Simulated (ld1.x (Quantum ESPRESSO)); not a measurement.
# Gadolinium: generating and testing a PAW potential

Do these settings give a usable potential? It is generated, then checked for transferability, scattering, ghosts and hardness.

The numbers are computed with ld1.x (Quantum ESPRESSO) 7.5 (LDA (PW92), scalar-relativistic, spin-unpolarised reference atom).

### 1 Starting point

Typed settings, in words:

* element: gadolinium (Gd, Z = 64)
* type: PAW
* frozen core: [Kr] 4d10
* valence charge: 18
* reference configuration: 4f8 5s2 5p6 5d0 6s2 6p0
* partial waves: 5s (bound): rcut 1.68, rcutus 2.24 bohr; 6s (bound): rcut 1.68, rcutus 2.24 bohr; 5p (bound): rcut 2.58, rcutus 2.92 bohr; 6p (bound, empty): rcut 2.58, rcutus 2.92 bohr; 5d (bound, empty): rcut 3.06, rcutus 3.38 bohr; 5d channel at 3.55 Ry: rcut 3.06, rcutus 3.38 bohr; 4f (bound): rcut 1.10, rcutus 1.38 bohr; 4f channel at 0.1 Ry: rcut 1.10, rcutus 1.38 bohr
* local potential: all-electron potential smoothed inside 2.92 bohr (lloc = -1)
* core correction: Bessel-smoothed model core, default radius (core density twice the valence density)
* augmentation charge: BESSEL, radius 1.14 bohr

The outer shells as boxes (Hund's rule for the drawing; the calculation is spin-unpolarised):

```
[Kr] core
4d [↑↓][↑↓][↑↓][↑↓][↑↓]
4f [↑↓][↑ ][↑ ][↑ ][↑ ][↑ ][↑ ]
5s [↑↓]
5p [↑↓][↑↓][↑↓]
5d [  ][  ][  ][  ][  ]
6s [↑↓]
6p [  ][  ][  ]
```

The nodes and maxima of the atom's own shells, from an earlier all-electron run, set the scale for the radii.

All-electron outer shells of the reference configuration (LDA (PW92), scalar-relativistic, ld1.x):

| shell | level (eV) | outermost node (bohr) | outermost maximum (bohr) |
| --- | --- | --- | --- |
| 4p | -268.70 | 0.29 | 0.54 |
| 4d | -140.73 | 0.27 | 0.56 |
| 5s | -46.20 | 0.66 | 1.21 |
| 5p | -24.42 | 0.70 | 1.37 |
| 6s | -3.81 | 1.63 | 3.50 |
| 4f | -3.11 | – | 0.57 |
| 5d | -1.59 | 0.80 | 2.15 |
| 6p | -1.23 | 1.99 | 4.85 |

### 2 The generation run

Input file Gd.in:

```
 &input
   title='Gd', zed=64., rel=1, dft='PW', iswitch=3,
   config='[Xe] 4f8 5d0 6s2 6p0',
   nld=4, rlderiv=3.65, eminld=-5.0, emaxld=5.0, deld=0.02
 /
 &inputp
   pseudotype=3, lpaw=.true., tm=.true., lloc=-1, rcloc=2.92,
   nlcc=.true., new_core_ps=.true.,
   which_augfun='BESSEL', rmatch_augfun=1.14,
   file_pseudopw='Gd.UPF', file_wfcaegen='ae.wfc', file_wfcncgen='nc.wfc', file_beta='beta', file_chi='chi', file_wfcusgen='us.wfc'
 /
8
5S  1  0   2.00   0.00  1.68  2.24  0.0
6S  2  0   2.00   0.00  1.68  2.24  0.0
5P  2  1   6.00   0.00  2.58  2.92  0.0
6P  3  1   0.00   0.00  2.58  2.92  0.0
5D  3  2   0.00   0.00  3.06  3.38  0.0
5D  3  2   0.00   3.55  3.06  3.38  0.0
4F  4  3   8.00   0.00  1.10  1.38  0.0
4F  4  3   0.00   0.10  1.10  1.38  0.0
 &test
   configts(1)='4f8 5s2 5p6 5d0 6s2 6p0'
 /
```

Command:

```bash
$ ld1.x < Gd.in > Gd.out
```

What the program wrote to Gd.out (without the banner and most projector matrices):

```text
     Program LD1 v.7.5
     --------------------------- All-electron run ----------------------------

     Gd
     scalar relativistic calculation

     atomic number is 64.00
     dft =PW   lsd =0 sic =0 latt =0  beta=0.20 tr2=1.0E-14
     Exchange-correlation= PW
                           (   1   4   0   0   0   0   0)
     mesh =1263 r(mesh) = 101.10069 a.u. xmin = -7.00 dx = 0.01250
     1 Ry =  13.60569312 eV, c = 137.03599908

     n l     nl                  e(Ry)          e(Ha)          e(eV)
     1 0     1S 1( 2.00)     -3678.6994     -1839.3497    -50051.2546
     2 0     2S 1( 2.00)      -607.0586      -303.5293     -8259.4528
     2 1     2P 1( 6.00)      -540.3968      -270.1984     -7352.4728
     3 0     3S 1( 2.00)      -134.0902       -67.0451     -1824.3896
     3 1     3P 1( 6.00)      -113.4393       -56.7197     -1543.4206
     4 0     4S 1( 2.00)       -26.5503       -13.2752      -361.2357
     4 1     4P 1( 6.00)       -19.7492        -9.8746      -268.7014
     3 2     3D 1(10.00)       -86.1238       -43.0619     -1171.7740
     5 0     5S 1( 2.00)        -3.3959        -1.6980       -46.2039
     5 1     5P 1( 6.00)        -1.7945        -0.8973       -24.4161
     4 2     4D 1(10.00)       -10.3431        -5.1716      -140.7253
     4 3     4F 1( 8.00)        -0.2283        -0.1141        -3.1059
     5 2     5D 1( 0.00)        -0.1168        -0.0584        -1.5886
     6 0     6S 1( 2.00)        -0.2799        -0.1399        -3.8081
     6 1     6P 1( 0.00)        -0.0905        -0.0453        -1.2319

     final scf error:  5.0E-15 reached in  36 iterations

     Etot =  -22527.411753 Ry,  -11263.705876 Ha, -306501.051165 eV

     Ekin =   24185.747943 Ry,   12092.873971 Ha,  329063.864457 eV
     Encl =  -54996.817700 Ry,  -27498.408850 Ha, -748269.824365 eV
     Eh   =    8766.260908 Ry,    4383.130454 Ha,  119271.055750 eV
     Exc  =    -482.602904 Ry,    -241.301452 Ha,   -6566.147008 eV

     normalization and overlap integrals

     s(1S/1S) =  1.000000  <r> =   0.0219  <r2> =    0.0007  r(max) =   0.0140
     s(2S/2S) =  1.000000  <r> =   0.0933  <r2> =    0.0103  r(max) =   0.0794
     s(2P/2P) =  1.000000  <r> =   0.0824  <r2> =    0.0083  r(max) =   0.0642
     s(3S/3S) =  1.000000  <r> =   0.2446  <r2> =    0.0684  r(max) =   0.2239
     s(3P/3P) =  1.000000  <r> =   0.2432  <r2> =    0.0685  r(max) =   0.2212
     s(4S/4S) =  1.000000  <r> =   0.5538  <r2> =    0.3463  r(max) =   0.5174
     s(4P/4P) =  1.000000  <r> =   0.5866  <r2> =    0.3915  r(max) =   0.5372
     s(3D/3D) =  1.000000  <r> =   0.2212  <r2> =    0.0575  r(max) =   0.1788
     s(5S/5S) =  1.000000  <r> =   1.3521  <r2> =    2.0606  r(max) =   1.2106
     s(5P/5P) =  1.000000  <r> =   1.6029  <r2> =    2.9311  r(max) =   1.3718
     s(4D/4D) =  1.000000  <r> =   0.6389  <r2> =    0.4740  r(max) =   0.5577
     s(4F/4F) =  1.000000  <r> =   0.9410  <r2> =    1.2455  r(max) =   0.5718
     s(5D/5D) =  1.000000  <r> =   3.3356  <r2> =   14.1241  r(max) =   2.1514
     s(6S/6S) =  1.000000  <r> =   4.1558  <r2> =   19.6688  r(max) =   3.5030
     s(6P/6P) =  1.000000  <r> =   5.8891  <r2> =   39.9297  r(max) =   4.8482

     ------------------------ End of All-electron run ------------------------

     --------------------- Generating PAW atomic setup --------------------

      Generating local potential from pseudized AE potential:
      Matching radius rcloc =   2.9200

      Local pseudo, rcloc= 2.904 Estimated cut-off energy=     2.91 Ry

      Computing core charge for nlcc:

       r > 0.82 : true rho core
      Core charge pseudized with two Bessel functions
      Integrated core pseudo-charge :  26.26
      Wfc-us  5S rcutus= 2.262  Estimated cut-off energy=    10.87 Ry
      Wfc-us  6S rcutus= 2.262  Estimated cut-off energy=    22.02 Ry
      Wfc-us  5P rcutus= 2.904  Estimated cut-off energy=    10.33 Ry
      Wfc-us  6P rcutus= 2.904  Estimated cut-off energy=    19.40 Ry
      Wfc-us  5D rcutus= 3.374  Estimated cut-off energy=    10.02 Ry
      Wfc-us  5D rcutus= 3.374  Estimated cut-off energy=    12.87 Ry
      Wfc-us  4F rcutus= 1.372  Estimated cut-off energy=    84.22 Ry
      Wfc-us  4F rcutus= 1.372  Estimated cut-off energy=    87.94 Ry

     Required augmentation: BESSEL   radius:    1.140000
     Suggested rho cutoff for augmentation: 116.58 Ry

     Estimated PAW energy = -668.384459 Ryd

     The PAW screened D coefficients
    -0.08392     0.53650     0.00000     0.00000     0.00000     0.00000
     0.00000     0.00000
     0.53650     0.13116     0.00000     0.00000     0.00000     0.00000
     0.00000     0.00000
     0.00000     0.00000    -1.31097     0.00139     0.00000     0.00000
     0.00000     0.00000
     0.00000     0.00000     0.00139    -0.26080     0.00000     0.00000
     0.00000     0.00000
     0.00000     0.00000     0.00000     0.00000    -0.15277     0.06644
     0.00000     0.00000
     0.00000     0.00000     0.00000     0.00000     0.06644     0.49168
     0.00000     0.00000
     0.00000     0.00000     0.00000     0.00000     0.00000     0.00000
    -4.66631    -2.42832
     0.00000     0.00000     0.00000     0.00000     0.00000     0.00000
    -2.42832    -1.27384

     The PAW descreened D coefficients (US)
    -2.29034    -1.55936     0.00000     0.00000     0.00000     0.00000
     0.00000     0.00000
    -1.55936    -1.06742     0.00000     0.00000     0.00000     0.00000
     0.00000     0.00000
     0.00000     0.00000     3.87741    -2.18111     0.00000     0.00000
     0.00000     0.00000
     0.00000     0.00000    -2.18111    -2.66594     0.00000     0.00000
     0.00000     0.00000
     0.00000     0.00000     0.00000     0.00000     2.02193     2.65160
     0.00000     0.00000
     0.00000     0.00000     0.00000     0.00000     2.65160     1.07166
     0.00000     0.00000
     0.00000     0.00000     0.00000     0.00000     0.00000     0.00000
    -0.81024    -0.25860
     0.00000     0.00000     0.00000     0.00000     0.00000     0.00000
    -0.25860    -0.04973

     ------------------- End of pseudopotential generation -------------------

     [... the all-electron block is printed once more ...]


     Computing logarithmic derivative in   3.65972
     Computing logarithmic derivative in   3.65972
     Computing the partial wave expansion
     R is outside the sphere for l=    0 j= 0.00
     R is outside the sphere for l=    0 j= 0.00
     R is outside the sphere for l=    1 j= 0.00
     R is outside the sphere for l=    1 j= 0.00
     R is outside the sphere for l=    2 j= 0.00
     R is outside the sphere for l=    2 j= 0.00
     R is outside the sphere for l=    3 j= 0.00
     R is outside the sphere for l=    3 j= 0.00

     ---------------------- Testing the pseudopotential ----------------------

     Gd
     scalar relativistic calculation

     atomic number is 64.00   valence charge is 18.00
     dft = SLA  PW   NOGX NOGC   lsd =0 sic =0 latt =0  beta=0.20 tr2=1.0E-14
     mesh =1263 r(mesh) = 101.10069 xmin = -7.00 dx = 0.01250

     n l     nl             e AE (Ry)        e PS (Ry)    De AE-PS (Ry)
     4 3     4F   1( 8.00)       -0.22828       -0.22826       -0.00002
     1 0     5S   1( 2.00)       -3.39593       -3.39595        0.00002
     2 1     5P   1( 6.00)       -1.79455       -1.79452       -0.00003
     3 2     5D   1( 0.00)       -0.11676       -0.11676        0.00000
     2 0     6S   1( 2.00)       -0.27989       -0.27991        0.00003
     3 1     6P   1( 0.00)       -0.09055       -0.09059        0.00004

     eps = 8.8E-15  iter = 16

     Etot =  -22527.411753 Ry,  -11263.705876 Ha, -306501.051165 eV
     Etotps =  -668.384443 Ry,    -334.192221 Ha,   -9093.833617 eV

     Ekin =     430.687550 Ry,     215.343775 Ha,    5859.802631 eV
     Encl =    -825.837902 Ry,    -412.918951 Ha,  -11236.097065 eV
     Ehrt =     209.368980 Ry,     104.684490 Ha,    2848.610093 eV
     Ecxc =    -482.603070 Ry,    -241.301535 Ha,   -6566.149275 eV
     (Ecc =     -95.072218 Ry,     -47.536109 Ha,   -1293.523425 eV)

     ---------------------- End of pseudopotential test ----------------------
```

Run time: 2.2 s. Hardware: 1 thread of Neoverse-N1, shared host. This counts the later configuration tests of the new file too.

All-electron and pseudo partial waves u(r) = r·R(r), from the program's wave files:

```tsv
r (bohr)	4f AE	4f PS	6p AE	6p PS
0.169	0.2653	0.0040	0.0700	0.0281
0.338	0.8011	0.0541	-0.0570	0.1063
0.507	1.0310	0.2082	-0.0976	0.2177
0.676	1.0193	0.4453	-0.0098	0.3385
0.845	0.9141	0.6524	0.0920	0.4434
1.014	0.7884	0.7249	0.1583	0.5113
1.183	0.6697	0.6664	0.1827	0.5293
1.352	0.5660	0.5660	0.1735	0.4950
1.521	0.4785	0.4785	0.1413	0.4163
1.690	0.4057	0.4057	0.0953	0.3081
1.859	0.3453	0.3453	0.0421	0.1882
2.028	0.2953	0.2953	-0.0136	0.0729
2.197	0.2537	0.2537	-0.0688	-0.0267
2.366	0.2190	0.2190	-0.1216	-0.1062
2.535	0.1899	0.1899	-0.1708	-0.1675
2.704	0.1655	0.1655	-0.2160	-0.2158
2.873	0.1448	0.1448	-0.2568	-0.2568
3.042	0.1272	0.1272	-0.2932	-0.2932
3.211	0.1122	0.1122	-0.3252	-0.3252
3.380	0.0993	0.0993	-0.3531	-0.3531
3.549	0.0881	0.0881	-0.3771	-0.3771
3.718	0.0785	0.0785	-0.3972	-0.3972
3.887	0.0700	0.0700	-0.4139	-0.4139
4.056	0.0627	0.0627	-0.4273	-0.4273
4.225	0.0562	0.0562	-0.4376	-0.4376
4.394	0.0504	0.0504	-0.4452	-0.4452
```

### 3 Configuration tests

Input file Gd.test.in:

```
 &input
   title='Gd', zed=64., rel=1, dft='PW', iswitch=2,
   config='[Xe] 4f8 5d0 6s2 6p0'
 /
 &test
   file_pseudo='Gd.UPF', nconf=10,
   configts(1)='4f8 5s2 5p6 5d0 6s2 6p0',
   configts(2)='4f7 5s2 5p6 5d1 6s2 6p0',
   configts(3)='4f7 5s2 5p6 5d1 6s1 6p0',
   configts(4)='4f7 5s2 5p6 5d1 6s0 6p0',
   configts(5)='4f7 5s2 5p6 5d1 6s0 6p2',
   configts(6)='4f6 5s2 5p6 5d0 6s0 6p0',
   configts(7)='4f7 5s2 5p6 5d2 6s0 6p0',
   configts(8)='4f7 5s1 5p6 5d1 6s2 6p0',
   configts(9)='4f8 5s2 5p6 5d0 6s2 6p0', lsdts(9)=1,
   configts(10)='4f7 5s2 5p6 5d1 6s2 6p0', lsdts(10)=1
 /
```

Command:

```bash
$ ld1.x < Gd.test.in > Gd.test.out
```

Gd.test.out, the pseudopotential blocks:

```text
     ---------------------- Testing the pseudopotential ----------------------

     Gd
     scalar relativistic calculation

     atomic number is 64.00   valence charge is 18.00
     dft =SLA  PW   NOGX NOGC   lsd =0 sic =0 latt =0  beta=0.20 tr2=1.0E-14
     mesh =1263 r(mesh) = 101.10069 xmin = -7.00 dx = 0.01250

     n l     nl             e AE (Ry)        e PS (Ry)    De AE-PS (Ry)
     4 3     4F   1( 8.00)       -0.22828       -0.22826       -0.00002
     1 0     5S   1( 2.00)       -3.39593       -3.39595        0.00002
     2 1     5P   1( 6.00)       -1.79455       -1.79452       -0.00003
     3 2     5D   1( 0.00)       -0.11676       -0.11676        0.00000
     2 0     6S   1( 2.00)       -0.27989       -0.27991        0.00003
     3 1     6P   1( 0.00)       -0.09055       -0.09059        0.00004

     eps = 9.4E-15  iter = 16

     Etot =  -22527.411753 Ry,  -11263.705876 Ha, -306501.051164 eV
     Etotps =  -668.384443 Ry,    -334.192221 Ha,   -9093.833619 eV

     Ekin =     430.687549 Ry,     215.343775 Ha,    5859.802630 eV
     Encl =    -825.837902 Ry,    -412.918951 Ha,  -11236.097066 eV
     Ehrt =     209.368980 Ry,     104.684490 Ha,    2848.610093 eV
     Ecxc =    -482.603070 Ry,    -241.301535 Ha,   -6566.149275 eV
     (Ecc =     -95.072218 Ry,     -47.536109 Ha,   -1293.523425 eV)

     ---------------------- End of pseudopotential test ----------------------
```

9 tests gave no usable energy difference (4f7 5s2 5p6 5d1 6s2 6p0; 4f7 5s2 5p6 5d1 6s1 6p0; 4f7 5s2 5p6 5d1 6s0 6p0; 4f7 5s2 5p6 5d1 6s0 6p2; others); the test run stopped with "negative rho".

### 4 Scattering by logarithmic derivatives

Taken from the files of the generation run. The phase is arctan(r·u′/u) with u = r·R, unwrapped, with energies in Ry. A pole is an energy at which the radial function vanishes at the test radius. The pseudo phase is shifted by a multiple of π to meet the all-electron one at the reference energy. Levels narrower than the energy grid can be missing from the poles. The last column is the largest difference on the grid between −1 and +1 Ry.

| channel | radius (bohr) | reference (Ry) | poles AE | poles PS | window around the reference with phases within 0.05 rad (Ry) | largest difference near zero (rad) |
| --- | --- | --- | --- | --- | --- | --- |
| s | 3.66 | -0.28 | -3.38, 0.89 | -3.38, 0.88, 4.82 | below 2.4 | 0.001 |
| p | 3.66 | -0.09 | -1.76, 1.77 | -1.76, 1.51, 4.62 | below 1.6 | 0.025 |
| d | 3.66 | -0.12 | 0.25, 3.43 | 0.25, 3.43 | below 1.5 | 0.009 |
| f | 3.66 | -0.23 | -0.21, 2.25 | -0.21, 2.27 | below 3.3 | 0.003 |

Phases (rad) along the scan:

```tsv
E (Ry)	p AE	p PS	f AE	f PS
-5.00	1.443	1.443	1.454	1.454
-4.48	1.435	1.434	1.448	1.448
-3.96	1.425	1.424	1.440	1.440
-3.44	1.412	1.411	1.432	1.432
-2.92	1.394	1.394	1.422	1.422
-2.40	1.365	1.365	1.409	1.409
-1.88	1.149	1.148	1.392	1.392
-1.36	-1.794	-1.795	1.369	1.369
-0.84	-1.884	-1.885	1.332	1.332
-0.32	-2.079	-2.079	1.223	1.223
0.20	-3.045	-3.053	-1.957	-1.957
0.72	-4.356	-4.378	-2.370	-2.370
1.24	-4.609	-4.640	-4.062	-4.058
1.76	-4.711	-4.773	-4.571	-4.568
2.28	-4.782	-4.980	-4.720	-4.715
2.80	-4.859	-7.019	-4.827	-4.817
3.32	-5.000	-7.682	-5.006	-4.962
3.84	-5.598	-7.786	-6.145	-5.561
4.36	-7.336	-7.836	-7.550	-7.385
4.88	-7.653	-7.870	-7.733	-7.677
```

### 5 Plane-wave convergence, by spherical Bessel functions

A separate test, outside the generator: the pseudo-atom's Hamiltonian at the reference potential is diagonalised in spherical Bessel functions j_l(qr) that vanish at 20 bohr, with q² up to the cutoff.

All-electron valence levels (Ry): 5s -3.3959, 6s -0.2799, 5p -1.7946, 6p -0.0906, 5d -0.1168, 4f -0.2283. The lowest levels of each channel (Ry) by cutoff; the last column sums, over occupied levels, occupation times the distance from the level at 400 Ry. A positive value at high cutoff is not a bound level.

```tsv
cutoff (Ry)	s #1	s #2	p #1	p #2	d #1	f #1	Σ f·Δε (mRy)
8	-3.3872	-0.2597	-1.7920	-0.0688	-0.1163	0.0958	2666.1
21	-3.3959	-0.2798	-1.7945	-0.0902	-0.1168	0.0958	2593.3
40	-3.3959	-0.2799	-1.7946	-0.0905	-0.1168	0.0943	2581.3
70	-3.3960	-0.2799	-1.7946	-0.0905	-0.1168	-0.2256	21.7
100	-3.3960	-0.2799	-1.7946	-0.0905	-0.1168	-0.2276	5.4
110	-3.3960	-0.2799	-1.7946	-0.0905	-0.1168	-0.2280	2.4
160	-3.3960	-0.2799	-1.7946	-0.0905	-0.1168	-0.2282	0.6
200	-3.3960	-0.2799	-1.7946	-0.0905	-0.1168	-0.2283	0.2
400	-3.3960	-0.2799	-1.7946	-0.0905	-0.1168	-0.2283	0.0
```

The sum stays within 10 mRy from 100 Ry and within 1 mRy from 160 Ry. The sum leaves out empty levels, which can need more. Ghost test: no level below the all-electron spectrum of its channel (s, p, d, f tested).

### 6 What came out

| quantity | value |
| --- | --- |
| cutoffs for 10 and 1 mRy, occupied levels | 100 Ry and 160 Ry |
| bound ghosts | none found |
| configuration tests | no usable energy difference |
| largest phase difference near zero energy, channels read | 0.025 rad |
| lowest eigenvalue of the overlap (Bessel basis) | 0.094 (p) |

**Reading.** The test run broke off, so later configurations gave nothing; no test gave an energy difference. The potential is hard: the looser tolerance needs 100 Ry. The slowest occupied level is 4f: taken alone it needs 100 Ry to come within 1 mRy, against 18 Ry for 6s. It is free of bound ghosts as far as tested. Near zero energy the phases of the channels with partial waves agree within 0.025 rad. All of this concerns the isolated atom, not yet a solid.
